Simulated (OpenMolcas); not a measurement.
# A workflow on C2H5FNSi (SMILES C=C[Si](N)F), part 2 of 4

OpenMolcas 26.06. The steps go on from the part before.

## (4) The energy along one coordinate at CASPT2(3,3)/ANO-RCC-VDZP (DKH2, RICD fitting, ipea shift 0.25 Eh, pt2 variant SS) (run 3)

File step3.inp:

```
>>> COPY $CurrDir/step2.RasOrb $Project.RasOrb
>>> ForEach K in (1, 2, 3, 4, 5, 6, 7, 8, 9)
&GATEWAY
Coord=$CurrDir/point$K.xyz
Basis=ANO-RCC-VDZP
Group=NoSym
RICD
&SEWARD
&RASSCF
FileOrb=$Project.RasOrb
Spin=2
Nactel=3 0 0
Inactive=22
Ras2=3
OrbListing=Nothing
&CASPT2
Imaginary=0.2
Frozen=9
>>> EndDo
```

Started as:

```
$ export MOLCAS_MEM=1860
$ pymolcas step3.inp > step3.log
```

Standard output:

```text
--- Start Module: gateway ---

                                              &GATEWAY

                       available to each process: 1.9 GB of memory, 1 thread

++    Symmetry information:
      ---------------------

                    Character Table for C1

                             E
                    a        1  x, y, xy, Rz, z, xz, Ry, yz, Rx, I
--

++    Basis set information:
      ----------------------

      Basis set label: C.ANO-RCC...3S2P1D.

      Electronic valence basis set:
      ------------------
      Associated Effective Charge   6.000000 au
      Associated Actual Charge      6.000000 au
      Nuclear Model: Point charge

      Shell  nPrim  nBasis  Cartesian Spherical Contaminant
         s      14       3        X
         p       9       2        X
         d       4       1                 X

      Basis set label: SI.ANO-RCC...4S3P1D.

      Electronic valence basis set:
      ------------------
      Associated Effective Charge  14.000000 au
      Associated Actual Charge     14.000000 au
      Nuclear Model: Point charge

      Shell  nPrim  nBasis  Cartesian Spherical Contaminant
         s      17       4        X
         p      12       3        X
         d       5       1                 X

      Basis set label: N.ANO-RCC...3S2P1D.

      Electronic valence basis set:
      ------------------
      Associated Effective Charge   7.000000 au
      Associated Actual Charge      7.000000 au
      Nuclear Model: Point charge

      Shell  nPrim  nBasis  Cartesian Spherical Contaminant
         s      14       3        X
         p       9       2        X
         d       4       1                 X

      Basis set label: F.ANO-RCC...3S2P1D.

      Electronic valence basis set:
      ------------------
      Associated Effective Charge   9.000000 au
      Associated Actual Charge      9.000000 au
      Nuclear Model: Point charge

      Shell  nPrim  nBasis  Cartesian Spherical Contaminant
         s      14       3        X
         p       9       2        X
         d       4       1                 X

      Basis set label: H.ANO-RCC...2S1P.

      Electronic valence basis set:
      ------------------
      Associated Effective Charge   1.000000 au
      Associated Actual Charge      1.000000 au
      Nuclear Model: Point charge

      Shell  nPrim  nBasis  Cartesian Spherical Contaminant
         s       8       2        X
         p       4       1        X
--

++    Molecular structure info:
      -------------------------

                    ************************************************
                    **** Cartesian Coordinates / bohr, angstrom ****
                    ************************************************

     Center  Label                x              y              z                     x              y              z
        1      C1              -1.142595       2.057581      -1.615812             -0.604635       1.088825      -0.855051
        2      C2              -1.021463      -0.458778      -1.568758             -0.540535      -0.242775      -0.830151
        3      SI3              1.258558      -2.034479      -0.087305              0.666000      -1.076600      -0.046200
[... 6 lines of this table left out ...]
       10      H10              0.946564       0.610193       3.561945              0.500900       0.322900       1.884900

                    ***************************************
                    *    InterNuclear Distances / bohr    *
                    ***************************************

               1 C1            2 C2            3 SI3           4 N4            5 F5            6 H6
    1 C1       0.000000
    2 C2       2.519713        0.000000
    3 SI3      4.984659        3.142615        0.000000
    4 N4       5.812015        5.176925        3.214322        0.000000
[... 5 lines of this table left out ...]
   10 H10      5.767901        5.598209        4.517594        1.906337        6.252658        7.563444

               7 H7            8 H8            9 H9           10 H10
    7 H7       0.000000
    8 H8       5.799614        0.000000
    9 H9       6.681383        8.714814        0.000000
   10 H10      4.980364        7.368679        3.162763        0.000000

                    *******************************************
                    *    InterNuclear Distances / angstrom    *
                    *******************************************

               1 C1            2 C2            3 SI3           4 N4            5 F5            6 H6
    1 C1       0.000000
    2 C2       1.333374        0.000000
    3 SI3      2.637768        1.663000        0.000000
    4 N4       3.075586        2.739511        1.700946        0.000000
[... 5 lines of this table left out ...]
   10 H10      3.052242        2.962444        2.390608        1.008790        3.308764        4.002402

               7 H7            8 H8            9 H9           10 H10
    7 H7       0.000000
    8 H8       3.069024        0.000000
    9 H9       3.535635        4.611681        0.000000
   10 H10      2.635495        3.899337        1.673662        0.000000

                    **************************************
                    *    Valence Bond Angles / degree    *
                    **************************************
                          Atom centers                 Phi
                      2 C2       1 C1       6 H6       122.09
                      2 C2       1 C1       7 H7       121.57
                      6 H6       1 C1       7 H7       116.34
                      1 C1       2 C2       8 H8       118.81
                      9 H9       4 N4      10 H10      112.38

[... 149 lines left out ...]
      Convergence after 11 iterations
[... 12 lines left out ...]
      conf/sym  111     Coeff  Weight
[... 14 lines left out ...]
      RASSCF energy for state  1                   -522.33541595
[... 42 lines left out ...]
      Dipole Moment (debye):
[... 125 lines left out ...]
      Imaginary shift                            0.20
[... 51 lines left out ...]
      Total energy:            -523.0506786154
[... 316 lines left out ...]
                                         RASSCF iterations: Energy and convergence statistics
[... 21 lines left out ...]
      energy=    -522.358999
[... 11 lines left out ...]
++    Final optimization conditions:
[... 17 lines left out ...]
      Von Neumann Entropy (Root   1) =  0.55983
[... 112 lines left out ...]
 ###    WARNING: User changed nr of frozen orbitals.                         ###
[... 88 lines left out ...]
      Reference energy:        -522.3589985086
[... 252 lines left out ...]
      Nuclear repulsion energy =  213.67456074
[... 88 lines left out ...]
      printout of CI-coefficients larger than  0.05 for root  1
[... 9 lines left out ...]
      *                                                    Final results                                                     *
[... 19 lines left out ...]
::    RASSCF root number  1 Total energy:   -522.35359836
[... 101 lines left out ...]
      Spin density orbitals for root   1 are written to the SPDORB.1 file
[... 98 lines left out ...]
  FINAL CASPT2 RESULT:
[... 30 lines left out ...]
::    CASPT2 Root  1     Total energy:   -523.06354683
[... 310 lines left out ...]
      Note: transformation to natural orbitals
[... 9 lines left out ...]
      Natural orbitals and occupation numbers for root  1
[... 20 lines left out ...]
      Final state energy(ies):
[... 102 lines left out ...]
      Natural orbitals for root   1 are written to the RASORB.1 file
[... 72 lines left out ...]
 Compute H0 matrices for state    1
[... 34 lines left out ...]
      Reference weight:           0.81221
[... 324 lines left out ...]
      Convergence after 11 iterations
[... 12 lines left out ...]
      conf/sym  111     Coeff  Weight
[... 18 lines left out ...]
      RASSCF energy for state  1                   -522.28580462
[... 42 lines left out ...]
      Dipole Moment (debye):
[... 125 lines left out ...]
      Imaginary shift                            0.20
[... 49 lines left out ...]
      Total energy:            -522.9929151431
[... 318 lines left out ...]
                                         RASSCF iterations: Energy and convergence statistics
[... 21 lines left out ...]
      energy=    -522.261680
[... 13 lines left out ...]
++    Final optimization conditions:
[... 17 lines left out ...]
      Von Neumann Entropy (Root   1) =  0.85880
[... 112 lines left out ...]
 ###    WARNING: User changed nr of frozen orbitals.                         ###
[... 87 lines left out ...]
      Reference energy:        -522.2616802757
[... 254 lines left out ...]
      Nuclear repulsion energy =  183.84657124
[... 88 lines left out ...]
      printout of CI-coefficients larger than  0.05 for root  1
[... 9 lines left out ...]
      *                                                    Final results                                                     *
[... 19 lines left out ...]
::    RASSCF root number  1 Total energy:   -522.26108252
[... 101 lines left out ...]
      Spin density orbitals for root   1 are written to the SPDORB.1 file
[... 97 lines left out ...]
  FINAL CASPT2 RESULT:
[... 31 lines left out ...]
::    CASPT2 Root  1     Total energy:   -522.96002399
[... 310 lines left out ...]
      Note: transformation to natural orbitals
[... 8 lines left out ...]
      Natural orbitals and occupation numbers for root  1
[... 20 lines left out ...]
      Final state energy(ies):
[... 103 lines left out ...]
      Natural orbitals for root   1 are written to the RASORB.1 file
[... 72 lines left out ...]
 Compute H0 matrices for state    1
[... 33 lines left out ...]
      Reference weight:           0.81378
[... 327 lines left out ...]
      Convergence after  9 iterations
[... 12 lines left out ...]
      conf/sym  111     Coeff  Weight
[... 14 lines left out ...]
      RASSCF energy for state  1                   -522.26193642
[... 42 lines left out ...]
      Dipole Moment (debye):
[... 56 lines left out ...]
      NBO located      0.997 non-bonded electrons on atom SI3
      NBO located      0.998 non-bonded electrons on atom SI3
      NBO located      0.999 non-bonded electrons on atom SI3
      NBO located      0.999 non-bonded electrons on atom N4
      NBO located      0.904 non-bonded electrons on atom N4
      NBO located      1.000 non-bonded electrons on atom F5
      NBO located      0.990 non-bonded electrons on atom F5
      NBO located      1.015 non-bonded electrons on atom F5
      The remaining   14.674 electrons are to be considered as diffuse
--

--

      Average orbitals are written to the RASORB file
      Natural orbitals for root   1 are written to the RASORB.1 file
      Spin density orbitals for root   1 are written to the SPDORB.1 file

--- Stop Module: rasscf /rc=_RC_ALL_IS_WELL_ ---
--- Module rasscf spent 2 seconds ---

--- Start Module: caspt2 ---

                                              &CASPT2

                       available to each process: 1.9 GB of memory, 1 thread

 ###############################################################################
 ###    WARNING: User changed nr of frozen orbitals.                         ###
 ###############################################################################

++    Wave function specifications:
      -----------------------------

      Number of closed shell electrons          26
      Number of electrons in active shells       3
      Max number of holes in RAS1 space          0
      Max number of electrons in RAS3 space      0
      Number of inactive orbitals               13
      Number of active orbitals                  3
      Number of secondary orbitals              74
      Spin quantum number                      0.5
      State symmetry                             1
      Number of CSFs                             8
      Number of CASSCF root(s) available         1
      CASPT2 state passed to geometry opt.       1
      A file JOBMIX will be created
      This is a CASSCF or RASSCF reference function
--

++    Orbital specifications:
      -----------------------

      Symmetry species                           1
                                                 a
      Frozen orbitals                            9
      Inactive orbitals                         13
      Active orbitals                            3
      Secondary orbitals                        74
      Deleted orbitals                           0
      Number of basis functions                 99
--

++    CASPT2 specifications:
      ----------------------

      Type of calculation                        SS-CASPT2
      Fock operator                              state-specific
      IPEA shift                                 0.25
      Real shift                                 0.00
      Imaginary shift                            0.20
      The input orbitals will be transformed to quasi-canonical
--

--------------------------------------------------------------------------------
 Estimated memory requirements:
  POLY3 :                   250248
  RHS:                      787450
  SIGMA :                   755050
  PRPCTL:                        0
 Available workspace:    232482938

++ CASPT2 computation for group   1

********************************************************************************
 Multi-State initialization phase begins for group   1
--------------------------------------------------------------------------------
********************************************************************************
 Compute H0 matrices for state    1
--------------------------------------------------------------------------------
--------------------------------------------------------------------------------
 H0 matrices have been computed.

********************************************************************************
  CASPT2 EQUATION SOLUTION
--------------------------------------------------------------------------------

  Total nr of CASPT2 parameters:
   Before reduction:      759483
   After  reduction:      747395

 Variance of |WF0>:       2.5868566179

 The contributions to the second order correlation energy in atomic units.
-----------------------------------------------------------------------------------------------------------------------------
  IT.      VJTU        VJTI        ATVX        AIVX        VJAI        BVAT        BJAT        BJAI        TOTAL       RNORM
-----------------------------------------------------------------------------------------------------------------------------
   1    -0.000004   -0.000208   -0.000009   -0.007885   -0.020852   -0.008696   -0.052073   -0.602705   -0.692434    0.002925
   2    -0.000004   -0.000214   -0.000009   -0.007954   -0.020916   -0.008766   -0.052141   -0.602843   -0.692848    0.000433
   3    -0.000004   -0.000215   -0.000009   -0.007955   -0.020916   -0.008768   -0.052135   -0.602837   -0.692839    0.000095
   4    -0.000004   -0.000215   -0.000009   -0.007954   -0.020914   -0.008766   -0.052133   -0.602833   -0.692829    0.000016
   5    -0.000004   -0.000215   -0.000009   -0.007954   -0.020914   -0.008766   -0.052133   -0.602833   -0.692829    0.000002
-----------------------------------------------------------------------------------------------------------------------------

  FINAL CASPT2 RESULT:

      Reference energy:        -522.2619364206
      E2 (Non-variational):      -0.6928296361
      Shift correction:          -0.0036752600
      E2 (Variational):          -0.6965048961
      Total energy:            -522.9584413167
      Residual norm:              0.0000002831
      Reference weight:           0.81396

      Contributions to the CASPT2 correlation energy
      Active & Virtual Only:         -0.0087752673
      One Inactive Excited:          -0.0600913889
      Two Inactive Excited:          -0.6239629799

++ Denominators, etc.
--------------------------------------------------------------------------------------------------------------
 Report on small energy denominators, large coefficients, and large energy contributions.
CASE  SYMM ACTIVE-MIX  NON-ACTIVE INDICES          DENOMINATOR     RHS VALUE       COEFFICIENT     CONTRIBUTION
VJTU     1  Mu1.0001  In1.022                       0.26579731     -0.00002604      0.00023342     -0.00000001
ATVX     1  Mu1.0001  Se1.026                       0.28395614     -0.00000102     -0.00017797      0.00000000
BJATM    1  Mu1.0001  In1.022 Se1.048 Se1.030       1.56699576      0.04539217     -0.02927434     -0.00132883
BJAIP    1  Se1.030 In1.022 Se1.030 In1.022         1.10843398      0.10373563     -0.09063794     -0.00940238
BJAIP    1  Se1.046 In1.022 Se1.046 In1.022         2.02324801      0.06262819     -0.03065488     -0.00191986
BJAIP    1  Se1.030 In1.022 Se1.055 In1.022         1.82981129      0.07443270     -0.04019740     -0.00299200
BJAIM    1  Se1.030 In1.013 Se1.048 In1.022         2.07551294      0.05615827     -0.02670272     -0.00149958
--

   (Skipping property calculation,
    use PROP keyword to activate)
--

  Total CASPT2 energies:
::    CASPT2 Root  1     Total energy:   -522.95844132

  A NEW JOBIPH FILE NAMED 'JOBMIX' IS PREPARED.
********************************************************************************
--- Stop Module: caspt2 /rc=_RC_ALL_IS_WELL_ ---
--- Module caspt2 spent 1 second ---

>>> END FOREACH

.##################.
.# Happy landing! #.
.##################.

    Timing: Wall=60.41 User=54.32 System=5.07
```

Run time: 61 s. Hardware: 1 thread of Intel Xeon 6975P-C (Granite Rapids), shared host; peak memory 0.084 GiB.

The scan, from its lowest point:

| Si3–C2 (Å) | energy (kJ/mol) |
| --- | --- |
| 1.663 | 53.4 |
| 1.847 | 0.0 |
| 2.032 | 19.6 |
| 2.309 | 97.7 |
| 2.678 | 205.1 |
| 3.140 | 277.2 |
| 3.694 | 291.4 |
| 4.433 | 294.1 |
| 5.542 | 295.6 |

(Continued in part 3 of 4.)
